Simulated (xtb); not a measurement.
**CH5FGeO2 (SMILES C[O][GeH]([OH])[F]): GFN2-xTB**

Aim: a structure relaxation of CH5FGeO2. 

The calculation is run with xtb 6.7.1 later snapshot.

4 further runs of the same task are left out: 2 that didn't finish, 2 set aside as unsound or not needed.

## 1. The molecule

CH5FGeO2: 10 atoms, total charge 0, spin state singlet. SMILES: `C[O][GeH]([OH])[F]`. Geometry: relaxed at PBE0-D4/def2-TZVP. This is one conformer, not always the lowest. The run starts from this shape.

Bond lengths: C1–O2 1.413 Å, O2–Ge3 1.755 Å, Ge3–O4 1.756 Å, Ge3–F5 1.723 Å, C1–H6 1.096 Å, C1–H7 1.091 Å, C1–H8 1.097 Å, Ge3–H9 1.525 Å, O4–H10 0.961 Å. Some angles: C1–O2–Ge3 119.6°, O2–Ge3–O4 111.7°, O2–Ge3–F5 102.3°, O4–Ge3–F5 108.6°, O2–C1–H6 112.0°, O2–C1–H7 107.6°, O2–C1–H8 112.1°, O2–Ge3–H9 115.0°, O4–Ge3–H9 108.1°, F5–Ge3–H9 110.8°.

## 2. A geometry optimisation at GFN2-xTB

start.xyz reads:

```xyz
10

C      0.507300    -0.346200    -1.474600
O      0.941700     0.156300    -0.226900
Ge    -0.057900    -0.076400     1.196800
O     -1.581100     0.787600     1.068600
F      0.888900     0.657200     2.435600
H     -0.436100     0.110000    -1.794600
H      1.275200    -0.105700    -2.211700
H      0.379600    -1.435600    -1.458200
H     -0.365300    -1.530300     1.539000
H     -1.469200     1.731800     0.928800
```

Started as:

```console
xtb start.xyz --opt vtight > xtb.out 2> xtb.err
```

The program printed:

```text
* xtb version 6.7.1
[...]
          :  # basis functions                  31          :
[...]
          :  # electrons                        32          :
[...]
          :  Hamiltonian                  GFN2-xTB          :
[...]
          :  net charge                          0          :
          :  unpaired electrons                  0          :
[...]
   *** convergence criteria satisfied after 12 iterations ***
[...]
   *** GEOMETRY OPTIMIZATION CONVERGED AFTER 22 ITERATIONS ***
[...]
   *** convergence criteria satisfied after 3 iterations ***
[...]
         ::                     SUMMARY                     ::
         :::::::::::::::::::::::::::::::::::::::::::::::::::::
         :: total energy             -19.561832075550 Eh    ::
         :: gradient norm              0.000084901250 Eh/a0 ::
         :: HOMO-LUMO gap              7.890835208213 eV    ::
         ::.................................................::
         :: SCC energy               -19.657185985662 Eh    ::
         :: -> isotropic ES            0.043151739712 Eh    ::
         :: -> anisotropic ES         -0.000639979838 Eh    ::
         :: -> anisotropic XC          0.000059470421 Eh    ::
         :: -> dispersion             -0.004757794985 Eh    ::
         :: repulsion energy           0.095353910112 Eh    ::
         :: add. restraining           0.000000000000 Eh    ::
         :: total charge               0.000000000000 e     ::
         :::::::::::::::::::::::::::::::::::::::::::::::::::::
[...]
        16        2.0000           -0.4399237             -11.9709 (HOMO)
        17                         -0.1499409              -4.0801 (LUMO)
[...]
     #   Z          covCN         q      C6AA      α(0)
     1   6          3.662     0.040    20.176     6.444
     2   8          1.631    -0.318    19.330     5.935
     3  32          3.266     0.414   183.918    25.374
     4   8          1.588    -0.441    21.694     6.285
     5   9          0.716    -0.261    11.893     4.072
     6   1          0.924     0.045     2.380     2.413
     7   1          0.924     0.065     2.137     2.286
     8   1          0.924     0.045     2.385     2.415
     9   1          0.941     0.070     2.088     2.259
    10   1          0.812     0.340     0.611     1.227
[...]
     #   Z sym  total        # sym  WBO       # sym  WBO       # sym  WBO
 ---------------------------------------------------------------------------
     1   6      3.938 --     8      0.984     6      0.982     7      0.978
                             2      0.969
     2   8      2.316 --     3      1.116     1      0.969
     3  32      4.157 --     4      1.159     2      1.116     5      1.067
                             9      0.762
     4   8      2.222 --     3      1.159    10      0.851
     5   9      1.231 --     3      1.067
     6   1      0.998 --     1      0.982
     7   1      0.996 --     1      0.978
     8   1      0.998 --     1      0.984
     9   1      0.995 --     3      0.762
    10   1      0.884 --     4      0.851
 ---------------------------------------------------------------------------
[...]
molecular dipole:
                 x           y           z       tot (Debye)
 q only:       -0.556      -0.309      -0.780
   full:       -0.615      -0.355      -0.960       3.036
molecular quadrupole (traceless):
[...]
          | TOTAL ENERGY              -19.561832075550 Eh   |
          | GRADIENT NORM               0.000084901250 Eh/α |
          | HOMO-LUMO GAP               7.890835208213 eV   |
           -------------------------------------------------
[...]
```

Standard error:

```text
normal termination of xtb
```

It also wrote xtbopt.xyz:

```text
10
 energy: -19.561832075550 gnorm: 0.000084901250 xtb: 6.7.1
C            0.53738622282095       -0.38010776621836       -1.54668304589925
O            0.84054735937714        0.01341727051182       -0.22020870008810
Ge          -0.13096818490894       -0.11046421024246        1.21025268268849
O           -1.55958415023888        0.84109698907007        1.12761698935902
F            0.92667506023720        0.66644304164374        2.32782153397172
H           -0.45315018893884       -0.03890348249660       -1.85577002911715
H            1.29196886873971        0.07969976827535       -2.18575710415038
H            0.58907704683892       -1.46495730862670       -1.65500319063975
H           -0.50197754191606       -1.44844452059645        1.73755017008041
H           -1.45687449201120        1.79092021867958        1.06298069379497
```

It took 0.083 s on 1 thread of Arm Neoverse V2, shared host.

Step by step:

```
step  energy from the first frame kept (eV)
   0                                 0.0000
   1                                -0.0304
   2                                -0.0516
   3                                -0.0577
   4                                -0.0617
   5                                -0.0632
   6                                -0.0637
   7                                -0.0641
   8                                -0.0643
   9                                -0.0646
  10                                -0.0648
  11                                -0.0649
  12                                -0.0651
  13                                -0.0651
  14                                -0.0651
  15                                -0.0652
  16                                -0.0652
  17                                -0.0652
  18                                -0.0652
  19                                -0.0652
  20                                -0.0652
  21                                -0.0652
```

After the run. Bond lengths: C1–O2 1.416 Å, O2–Ge3 1.734 Å, Ge3–O4 1.718 Å, Ge3–F5 1.724 Å, C1–H6 1.092 Å, C1–H7 1.091 Å, C1–H8 1.091 Å, Ge3–H9 1.485 Å, O4–H10 0.958 Å. Some angles: C1–O2–Ge3 129.3°, O2–Ge3–O4 112.7°, O2–Ge3–F5 99.1°, O4–Ge3–F5 107.0°, O2–C1–H6 111.9°, O2–C1–H7 106.5°, O2–C1–H8 111.0°, O2–Ge3–H9 119.8°, O4–Ge3–H9 108.0°, F5–Ge3–H9 109.2°.

## 3. Results

Level: GFN2-xTB.

| quantity | value |
| --- | --- |
| total energy at the end | -19.56183 Eh |
| dipole moment | 3.04 D |
| HOMO energy | -11.97 eV |
| LUMO energy | -4.08 eV |
| HOMO–LUMO gap | 7.89 eV |
| dispersion energy | -12.49 kJ/mol |
| mean polarisability (D4 model) | 58.7 bohr³ |

What this shows: At the final geometry: Bond lengths: C1–O2 1.416 Å, O2–Ge3 1.734 Å, Ge3–O4 1.718 Å, Ge3–F5 1.724 Å, C1–H6 1.092 Å, C1–H7 1.091 Å, C1–H8 1.091 Å, Ge3–H9 1.485 Å, O4–H10 0.958 Å. Some angles: C1–O2–Ge3 129.3°, O2–Ge3–O4 112.7°, O2–Ge3–F5 99.1°, O4–Ge3–F5 107.0°, O2–C1–H6 111.9°, O2–C1–H7 106.5°, O2–C1–H8 111.0°, O2–Ge3–H9 119.8°, O4–Ge3–H9 108.0°, F5–Ge3–H9 109.2°. The optimisation took 22 steps and changed the energy by -0.065 eV.
